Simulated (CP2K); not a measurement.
**BLYP-D3(BJ)/DZVP-MOLOPT-SR-GTH (core potential) run of InClF2 (SMILES [F][In]([F])[Cl])**

Aim: the energy change on altering one bond length of InClF2 at BLYP-D3(BJ)/DZVP-MOLOPT-SR-GTH (core potential), from 2 runs. 

The calculation is run with CP2K 2026.2.

7 further runs of the same task are left out: 5 that didn't finish, 2 set aside as unsound or not needed. Runs told in other sessions of the task aren't counted.

## Step 1: The molecule

InClF2: 4 atoms, total charge 0, spin state singlet. SMILES: `[F][In]([F])[Cl]`. The shape is that of a PBE0-D4/def2-TZVP optimisation.

Bond lengths: F1–In2 1.923 Å, In2–F3 1.923 Å, In2–Cl4 2.277 Å. Angles: F1–In2–F3 114.8°, F1–In2–Cl4 122.6°, F3–In2–Cl4 122.6°.

## Step 2: A single-point energy at BLYP-D3(BJ)/DZVP-MOLOPT-SR-GTH (core potential)

The input, molecule.inp:

```
&GLOBAL
  PROJECT molecule
  RUN_TYPE ENERGY
  PRINT_LEVEL MEDIUM
&END GLOBAL

&FORCE_EVAL
  METHOD QUICKSTEP
  &DFT
    BASIS_SET_FILE_NAME BASIS_MOLOPT
    POTENTIAL_FILE_NAME GTH_POTENTIALS
    # Quickstep
    &QS
      METHOD GPW
      EPS_DEFAULT 1.0E-10
    &END QS
    &MGRID
      CUTOFF 400
      REL_CUTOFF 50
      NGRIDS 4
    &END MGRID
    # cluster boundary conditions
    &POISSON
      PERIODIC NONE
      POISSON_SOLVER MULTIPOLE
    &END POISSON
    # self-consistent field
    &SCF
      SCF_GUESS ATOMIC
      EPS_SCF 1.0E-06
      MAX_SCF 30
      &OT
        MINIMIZER CG
        PRECONDITIONER FULL_ALL
      &END OT
      &OUTER_SCF
        EPS_SCF 1.0E-06
        MAX_SCF 10
      &END OUTER_SCF
    &END SCF
    &XC
      &XC_FUNCTIONAL BLYP
      &END XC_FUNCTIONAL
      &VDW_POTENTIAL
        POTENTIAL_TYPE PAIR_POTENTIAL
        &PAIR_POTENTIAL
          TYPE DFTD3(BJ)
          PARAMETER_FILE_NAME dftd3.dat
          REFERENCE_FUNCTIONAL BLYP
          R_CUTOFF 15
        &END PAIR_POTENTIAL
      &END VDW_POTENTIAL
    &END XC
    &PRINT
      &MOMENTS
        PERIODIC F
        REFERENCE COM
        MAX_MOMENT 1
      &END MOMENTS
      &MO_CUBES
        NLUMO 3
        NHOMO -1
        WRITE_CUBE F
      &END MO_CUBES
      &HIRSHFELD OFF
      &END HIRSHFELD
    &END PRINT
  &END DFT
  &SUBSYS
    &CELL
      ABC 9.2 9.8 10.1
      PERIODIC NONE
    &END CELL
    &COORD
      UNIT bohr
      F      1.1115369     1.1614257     3.3062648
      In     0.0882502    -0.0765339     0.0474321
      F      1.5713073    -3.2516517    -0.9110370
      Cl    -2.6662146     2.0528095    -2.4808325
    &END COORD
    &TOPOLOGY
      &CENTER_COORDINATES
      &END CENTER_COORDINATES
    &END TOPOLOGY
    &KIND F
      BASIS_SET DZVP-MOLOPT-SR-GTH-q7
      POTENTIAL GTH-BLYP-q7
    &END KIND
    &KIND In
      BASIS_SET DZVP-MOLOPT-SR-GTH-q13
      POTENTIAL GTH-BLYP-q13
    &END KIND
    &KIND Cl
      BASIS_SET DZVP-MOLOPT-SR-GTH-q7
      POTENTIAL GTH-BLYP-q7
    &END KIND
  &END SUBSYS
&END FORCE_EVAL
```

Run with:

```sh
OMP_NUM_THREADS=1 cp2k.psmp -i molecule.inp > molecule.out 2>&1
```

The program printed:

```text
CP2K| version string:                                       CP2K version 2026.2
[...]
 GLOBAL| Method name                                                        CP2K
[...]
 GLOBAL| Run type                                                         ENERGY
[...]
 DFT| Spin restricted Kohn-Sham (RKS) calculation                            RKS
 DFT| Multiplicity                                                             1
[...]
 DFT| Charge                                                                   0
[...]
 FUNCTIONAL| BECKE88:
 FUNCTIONAL| LYP:
[...]
 QS| Method:                                                                 GPW
[...]
 QS| Density cutoff [a.u.]:                                                200.0
[...]
 QS| Relative density cutoff [a.u.]:                                        25.0
[...]
                             - Atoms:                                          4
[...]
                             - Spherical basis functions:                     64
[...]
 Number of electrons:                                                         34
[...]
     1 OT CG       0.15E+00    0.7     0.18382431      -117.6449918345 -1.18E+02
[...]
    29 OT CG       0.56E-01    0.7     0.00000088      -119.6060524013 -9.25E-11
  *** SCF run converged in    29 steps ***
[...]
  Overlap energy of the core charge distribution:               0.00000001316361
  Self energy of the core charge distribution:               -252.94491829845609
  Core Hamiltonian energy:                                     72.44394780799574
  Hartree energy:                                              80.50122077065372
  Exchange-correlation energy:                                -19.60093495571417
  Dispersion energy:                                           -0.00536773892136
  Total energy:                                              -119.60605240127855
[...]
                     Mulliken Population Analysis
 #  Atom  Element  Kind  Atomic population                           Net charge
       1     F        1          7.403727                             -0.403727
       2     In       2         12.054113                              0.945887
       3     F        1          7.402682                             -0.402682
       4     Cl       3          7.139478                             -0.139478
 # Total charge                             34.000000                  0.000000
[...]
  Dipole moment [Debye]
    X= -0.8658216E+00 Y=  0.6811026E+00 Z= -0.8196866E+00  Total=      1.3731110
[...]
 HOMO - LUMO gap [eV] :    4.183343
 ENERGY| Total FORCE_EVAL ( QS ) energy [hartree]           -119.606052401278546
[...]
```

Run time: 34 s. Hardware: 1 thread of Arm Neoverse V2, shared host; peak memory 0.77 GiB.

## Step 3: The distorted shape at the same level

The input, mol.inp:

```
&GLOBAL
    PROJECT_NAME mol
    RUN_TYPE ENERGY
    PRINT_LEVEL MEDIUM
&END GLOBAL

&FORCE_EVAL
    METHOD QS
    &DFT
        BASIS_SET_FILE_NAME BASIS_MOLOPT
        POTENTIAL_FILE_NAME GTH_POTENTIALS
        &QS
            METHOD GPW
            EPS_DEFAULT 1.0E-10
        &END QS
        &MGRID
            CUTOFF 400
            REL_CUTOFF 50
            NGRIDS 4
        &END MGRID
        &POISSON
            PERIODIC NONE
            POISSON_SOLVER MULTIPOLE
        &END POISSON
        &SCF
            SCF_GUESS ATOMIC
            EPS_SCF 1.0E-06
            MAX_SCF 40
            &OT
                MINIMIZER DIIS
                PRECONDITIONER FULL_ALL
            &END OT
            &OUTER_SCF
                EPS_SCF 1.0E-06
                MAX_SCF 10
            &END OUTER_SCF
        &END SCF
        &XC
            &XC_FUNCTIONAL BLYP
            &END XC_FUNCTIONAL
            &VDW_POTENTIAL
                POTENTIAL_TYPE PAIR_POTENTIAL
                &PAIR_POTENTIAL
                    TYPE DFTD3(BJ)
                    PARAMETER_FILE_NAME dftd3.dat
                    REFERENCE_FUNCTIONAL BLYP
                    R_CUTOFF 15
                &END PAIR_POTENTIAL
            &END VDW_POTENTIAL
        &END XC
        &PRINT
            &MOMENTS
                PERIODIC F
                REFERENCE COM
                MAX_MOMENT 1
            &END MOMENTS
            &MO_CUBES
                NLUMO 3
                NHOMO -1
                WRITE_CUBE F
            &END MO_CUBES
            &HIRSHFELD OFF
            &END HIRSHFELD
        &END PRINT
    &END DFT
    &SUBSYS
        &CELL
            ABC 9.9 11.2 10.1
            PERIODIC NONE
        &END CELL
        &COORD
            SCALED T
            F    0.55696783   0.64320330   0.65160396
            In   0.50227086   0.58471223   0.48086139
            F    0.64496146   0.31468062   0.39046950
            Cl   0.35503854   0.68531938   0.34839604
        &END COORD
        &KIND F
            BASIS_SET DZVP-MOLOPT-SR-GTH-q7
            POTENTIAL GTH-BLYP-q7
        &END KIND
        &KIND In
            BASIS_SET DZVP-MOLOPT-SR-GTH-q13
            POTENTIAL GTH-BLYP-q13
        &END KIND
        &KIND Cl
            BASIS_SET DZVP-MOLOPT-SR-GTH-q7
            POTENTIAL GTH-BLYP-q7
        &END KIND
    &END SUBSYS
&END FORCE_EVAL
```

Run with:

```sh
OMP_NUM_THREADS=1 cp2k.psmp -i mol.inp > mol.out 2>&1
```

The program printed:

```text
CP2K| version string:                                       CP2K version 2026.2
[...]
 GLOBAL| Method name                                                        CP2K
[...]
 GLOBAL| Run type                                                         ENERGY
[...]
 DFT| Spin restricted Kohn-Sham (RKS) calculation                            RKS
 DFT| Multiplicity                                                             1
[...]
 DFT| Charge                                                                   0
[...]
 FUNCTIONAL| BECKE88:
 FUNCTIONAL| LYP:
[...]
 QS| Method:                                                                 GPW
[...]
 QS| Density cutoff [a.u.]:                                                200.0
[...]
 QS| Relative density cutoff [a.u.]:                                        25.0
[...]
                             - Atoms:                                          4
[...]
                             - Spherical basis functions:                     64
[...]
 Number of electrons:                                                         34
[...]
     1 OT DIIS     0.15E+00    0.8     0.18201258      -118.0068359646 -1.18E+02
[...]
    26 OT DIIS     0.15E+00    0.8     0.00000018      -119.4828767301 -2.48E-10
  *** SCF run converged in    26 steps ***
[...]
  Overlap energy of the core charge distribution:               0.00000000801055
  Self energy of the core charge distribution:               -252.94491829845609
  Core Hamiltonian energy:                                     72.03067021036793
  Hartree energy:                                              80.89483971729599
  Exchange-correlation energy:                                -19.45806784542921
  Dispersion energy:                                           -0.00540052187629
  Total energy:                                              -119.48287673008711
[...]
                     Mulliken Population Analysis
 #  Atom  Element  Kind  Atomic population                           Net charge
       1     F        1          7.353780                             -0.353780
       2     In       2         12.149227                              0.850773
       3     F        1          7.424155                             -0.424155
       4     Cl       3          7.072839                             -0.072839
 # Total charge                             34.000000                 -0.000000
[...]
  Dipole moment [Debye]
    X= -0.2727624E+01 Y=  0.4446396E+01 Z=  0.1406255E+00  Total=      5.2182510
[...]
 HOMO - LUMO gap [eV] :    0.085584
 ENERGY| Total FORCE_EVAL ( QS ) energy [hartree]           -119.482876730087114
[...]
```

It took 56 s on 1 thread of Arm Neoverse V2, shared host; peak memory 0.85 GiB.

## Step 4: Summary of results

Level: BLYP-D3(BJ)/DZVP-MOLOPT-SR-GTH (core potential).

| quantity | value |
| --- | --- |
| first shape: total energy | -119.60605 Eh |
| first shape: dipole moment | 1.37 D |
| first shape: HOMO energy | -8.25 eV |
| first shape: LUMO energy | -4.07 eV |
| first shape: HOMO–LUMO gap | 4.18 eV |
| first shape: dispersion energy | -14.09 kJ/mol |
| distorted shape: total energy | -119.48288 Eh |
| distorted shape: dipole moment | 5.22 D |
| distorted shape: HOMO energy | -6.56 eV |
| distorted shape: LUMO energy | -6.47 eV |
| distorted shape: HOMO–LUMO gap | 0.09 eV |
| distorted shape: dispersion energy | -14.18 kJ/mol |
| energy change with the In2–F3 bond stretched from 1.923 to 3.461 Å | 3.352 eV |

**Reading.** With the In2–F3 bond stretched from 1.923 to 3.461 Å the energy rises by 3.35 eV (323 kJ/mol). The first shape isn't relaxed at this level, so the change isn't measured from a minimum. A restricted reference can't describe the breaking bond well at this length.
